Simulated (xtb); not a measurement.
# SiN2H6SO (SMILES N[Si](N)(O)S) at GFN2-xTB

What is the energy change on altering one bond length of SiN2H6SO at GFN2-xTB? 

The calculation is run with xtb 6.7.1.

2 further runs of the same task are left out: 2 set aside as unsound or not needed.

## (1) The system as given

The species is SiN2H6SO (11 atoms), meant as a singlet with charge 0. SMILES: `N[Si](N)(O)S`. Geometry: optimised at GFN2-xTB. This is one conformer, not always the lowest.

Bond lengths: N1–Si2 1.720 Å, Si2–N3 1.718 Å, Si2–O4 1.625 Å, Si2–S5 2.173 Å, N1–H6 1.006 Å, N1–H7 1.006 Å, N3–H8 1.007 Å, N3–H9 1.006 Å, O4–H10 0.953 Å, S5–H11 1.324 Å. Some angles: N1–Si2–N3 116.6°, N1–Si2–O4 102.4°, N1–Si2–S5 113.4°, N3–Si2–O4 111.5°, N3–Si2–S5 102.0°, O4–Si2–S5 111.2°, Si2–N1–H6 117.9°, Si2–N1–H7 119.5°, Si2–N3–H8 117.7°, Si2–N3–H9 118.2°.

## (2) Energy and forces at GFN2-xTB

File struc.tmol:

```
$coord
     -2.256899910641      1.073685692229      1.792839866216  n
      0.189558427561      0.066253797929     -0.096716183058  si
      2.053414201541     -2.315764879423      1.084457131139  n
      1.799567291220      2.645616574476     -0.524417896845  o
     -1.056810437936     -1.515673735517     -3.675555106920  s
     -2.641156820822      2.935254897597      1.833185518977  h
     -3.858764054702      0.052780050661      1.874041397791  h
      2.699511563550     -2.133935431711      2.864106709005  h
      1.524687729132     -4.112837732158      0.760501381594  h
      3.456403568247      2.527792150606     -1.222747288939  h
     -1.785942365861      0.668925253595     -4.650993937929  h
$end
```

The run is started by

```console
$ xtb struc.tmol --grad --json -c 0 > struc.out 2> xtb.err
```

What it wrote:

```text
* xtb version 6.7.1
[...]
          :  # basis functions                  38          :
[...]
          :  # electrons                        32          :
[...]
          :  Hamiltonian                  GFN2-xTB          :
[...]
          :  net charge                          0          :
          :  unpaired electrons                  0          :
[...]
   *** convergence criteria satisfied after 12 iterations ***
[...]
         ::                     SUMMARY                     ::
         :::::::::::::::::::::::::::::::::::::::::::::::::::::
         :: total energy             -18.040900217879 Eh    ::
         :: gradient norm              0.000426102389 Eh/a0 ::
         :: HOMO-LUMO gap              5.457432817270 eV    ::
         ::.................................................::
         :: SCC energy               -18.199882928615 Eh    ::
         :: -> isotropic ES            0.072750316161 Eh    ::
         :: -> anisotropic ES          0.001087152565 Eh    ::
         :: -> anisotropic XC          0.004278561878 Eh    ::
         :: -> dispersion             -0.007290367308 Eh    ::
         :: repulsion energy           0.158982710736 Eh    ::
         :: add. restraining           0.000000000000 Eh    ::
         :: total charge              -0.000000000000 e     ::
         :::::::::::::::::::::::::::::::::::::::::::::::::::::
[...]
        16        2.0000           -0.3602429              -9.8027 (HOMO)
        17                         -0.1596860              -4.3453 (LUMO)
[...]
     #   Z          covCN         q      C6AA      α(0)
     1   7 n        2.541    -0.399    30.385     8.186
     2  14 si       3.290     0.603   118.581    22.179
     3   7 n        2.542    -0.404    30.523     8.205
     4   8 o        1.576    -0.476    22.427     6.390
     5  16 s        1.796    -0.437   160.465    21.321
     6   1 h        0.861     0.170     1.271     1.766
     7   1 h        0.861     0.162     1.319     1.799
     8   1 h        0.861     0.155     1.364     1.830
     9   1 h        0.861     0.164     1.310     1.793
    10   1 h        0.811     0.312     0.685     1.300
    11   1 h        0.923     0.149     1.400     1.850
[...]
     #   Z sym  total        # sym  WBO       # sym  WBO       # sym  WBO
 ---------------------------------------------------------------------------
     1   7 n    3.195 --     2 si   1.108     7 h    0.965     6 h    0.960
     2  14 si   4.204 --     4 o    1.138     1 n    1.108     3 n    1.097
                             5 s    0.823
     3   7 n    3.187 --     2 si   1.097     8 h    0.967     9 h    0.966
     4   8 o    2.166 --     2 si   1.138    10 h    0.886
     5  16 s    1.963 --    11 h    0.966     2 si   0.823
     6   1 h    0.971 --     1 n    0.960
     7   1 h    0.974 --     1 n    0.965
     8   1 h    0.976 --     3 n    0.967
     9   1 h    0.973 --     3 n    0.966
    10   1 h    0.903 --     4 o    0.886
    11   1 h    0.978 --     5 s    0.966
 ---------------------------------------------------------------------------
[...]
molecular dipole:
                 x           y           z       tot (Debye)
 q only:        0.196       0.341       0.755
   full:        0.124       0.463       0.861       2.505
molecular quadrupole (traceless):
[...]
          | TOTAL ENERGY              -18.040900217879 Eh   |
          | GRADIENT NORM               0.000426102389 Eh/α |
          | HOMO-LUMO GAP               5.457432817270 eV   |
           -------------------------------------------------
[...]
```

Standard error:

```text
normal termination of xtb
```

It took 0.043 s on 1 thread of Intel Xeon Platinum 8488C (Sapphire Rapids), shared host.

## (3) The distorted shape: energy and one-electron properties at GFN2-xTB

File xcontrol:

```
$chrg 0
$spin 0
$scc
   broydamp=0.6
$end
```

File input.sdf:

```

     RDKit          3D

 11 10  0  0  0  0  0  0  0  0999 V2000
   -1.2522    0.7416    0.8713 N   0  0  0  0  0  0  0  0  0  0  0  0
    0.0424    0.2085   -0.1286 Si  0  0  0  0  0  4  0  0  0  0  0  0
    1.0287   -1.0520    0.4964 N   0  0  0  0  0  0  0  0  0  0  0  0
    0.8944    1.5734   -0.3549 O   0  0  0  0  0  0  0  0  0  0  0  0
   -0.6171   -0.6287   -2.0224 S   0  0  0  0  0  0  0  0  0  0  0  0
   -1.4555    1.7267    0.8927 H   0  0  0  0  0  0  0  0  0  0  0  0
   -2.0998    0.2013    0.9143 H   0  0  0  0  0  0  0  0  0  0  0  0
    1.3706   -0.9558    1.4382 H   0  0  0  0  0  0  0  0  0  0  0  0
    0.7490   -2.0030    0.3250 H   0  0  0  0  0  0  0  0  0  0  0  0
    1.7712    1.5111   -0.7245 H   0  0  0  0  0  0  0  0  0  0  0  0
   -0.9451    0.3540   -2.4612 H   0  0  0  0  0  0  0  0  0  0  0  0
  2  1  1  0
  3  2  1  0
  4  2  1  0
  5  2  1  0
  6  1  1  0
  7  1  1  0
  8  3  1  0
  9  3  1  0
 10  4  1  0
 11  5  1  0
M  END
$$$$
```

The run is started by

```console
$ xtb input.sdf --pop --ceh -I xcontrol > xtb.out 2> xtb.err
```

What it wrote:

```text
* xtb version 6.7.1
[...]
          :  # basis functions                  38          :
[...]
          :  # electrons                        32          :
[...]
          :  Hamiltonian                  GFN2-xTB          :
[...]
          :  net charge                          0          :
          :  unpaired electrons                  0          :
[...]
   *** convergence criteria satisfied after 11 iterations ***
[...]
         ::                     SUMMARY                     ::
         :::::::::::::::::::::::::::::::::::::::::::::::::::::
         :: total energy             -18.015177202973 Eh    ::
         :: gradient norm              0.245540133521 Eh/a0 ::
         :: HOMO-LUMO gap              5.847327309896 eV    ::
         ::.................................................::
         :: SCC energy               -18.212383680903 Eh    ::
         :: -> isotropic ES            0.074025695302 Eh    ::
         :: -> anisotropic ES          0.001164634536 Eh    ::
         :: -> anisotropic XC          0.003936932049 Eh    ::
         :: -> dispersion             -0.007268951077 Eh    ::
         :: repulsion energy           0.197206477929 Eh    ::
         :: add. restraining           0.000000000000 Eh    ::
         :: total charge              -0.000000000000 e     ::
         :::::::::::::::::::::::::::::::::::::::::::::::::::::
[...]
        16        2.0000           -0.3619151              -9.8482 (HOMO)
        17                         -0.1470298              -4.0009 (LUMO)
[...]
     #   Z          covCN         q      C6AA      α(0)
     1   7 N        2.541    -0.399    30.383     8.186
     2  14 Si       3.290     0.604   118.550    22.176
     3   7 N        2.542    -0.404    30.509     8.203
     4   8 O        1.576    -0.476    22.426     6.390
     5  16 S        1.799    -0.490   163.077    21.494
     6   1 H        0.861     0.170     1.270     1.765
     7   1 H        0.861     0.163     1.316     1.797
     8   1 H        0.861     0.155     1.367     1.832
     9   1 H        0.861     0.166     1.299     1.785
    10   1 H        0.811     0.312     0.684     1.299
    11   1 H        0.926     0.198     1.107     1.645
[...]
     #   Z sym  total        # sym  WBO       # sym  WBO       # sym  WBO
 ---------------------------------------------------------------------------
     1   7 N    3.195 --     2 Si   1.109     7 H    0.965     6 H    0.960
     2  14 Si   4.199 --     4 O    1.138     1 N    1.109     3 N    1.098
                             5 S    0.821
     3   7 N    3.188 --     2 Si   1.098     8 H    0.968     9 H    0.965
     4   8 O    2.166 --     2 Si   1.138    10 H    0.886
     5  16 S    1.951 --    11 H    0.955     2 Si   0.821
     6   1 H    0.971 --     1 N    0.960
     7   1 H    0.973 --     1 N    0.965
     8   1 H    0.976 --     3 N    0.968
     9   1 H    0.973 --     3 N    0.965
    10   1 H    0.903 --     4 O    0.886
    11   1 H    0.961 --     5 S    0.955
 ---------------------------------------------------------------------------
molecular dipole:
                 x           y           z       tot (Debye)
 q only:        0.188       0.384       0.752
   full:        0.086       0.567       0.808       2.518
molecular quadrupole (traceless):
[...]
          | TOTAL ENERGY              -18.015177202973 Eh   |
          | GRADIENT NORM               0.245540133521 Eh/α |
          | HOMO-LUMO GAP               5.847327309896 eV   |
           -------------------------------------------------
[...]
```

Standard error:

```text
normal termination of xtb
```

Run time: 0.042 s. Hardware: 1 thread of Intel Xeon Platinum 8488C (Sapphire Rapids), shared host.

Atomic charges (e):

```tsv
atom	Mulliken	Ceh
N1	-0.399	-0.311
Si2	+0.604	+0.478
N3	-0.404	-0.287
O4	-0.476	-0.273
S5	-0.490	-0.179
H6	+0.170	+0.084
H7	+0.163	+0.095
H8	+0.155	+0.083
H9	+0.166	+0.088
H10	+0.312	+0.166
H11	+0.198	+0.055
```

## (4) Results

At GFN2-xTB:

| quantity | value |
| --- | --- |
| first shape: total energy | -18.04090 Eh |
| first shape: dipole moment | 2.50 D |
| first shape: HOMO energy | -9.80 eV |
| first shape: LUMO energy | -4.35 eV |
| first shape: HOMO–LUMO gap | 5.46 eV |
| first shape: dispersion energy | -19.14 kJ/mol |
| first shape: largest force on an atom | 0.014 eV/Å |
| first shape: mean polarisability (D4 model) | 76.6 bohr³ |
| distorted shape: total energy | -18.01518 Eh |
| distorted shape: dipole moment | 2.52 D |
| distorted shape: HOMO energy | -9.85 eV |
| distorted shape: LUMO energy | -4.00 eV |
| distorted shape: HOMO–LUMO gap | 5.85 eV |
| distorted shape: dispersion energy | -19.08 kJ/mol |
| distorted shape: mean polarisability (D4 model) | 76.6 bohr³ |
| energy change with the S5–H11 bond shortened from 1.324 to 1.125 Å | 0.700 eV |

With the S5–H11 bond shortened from 1.324 to 1.125 Å the energy rises by 0.70 eV (67.5 kJ/mol). Mulliken charges (first shape) run from -0.48 on O4 to +0.60 on Si2.
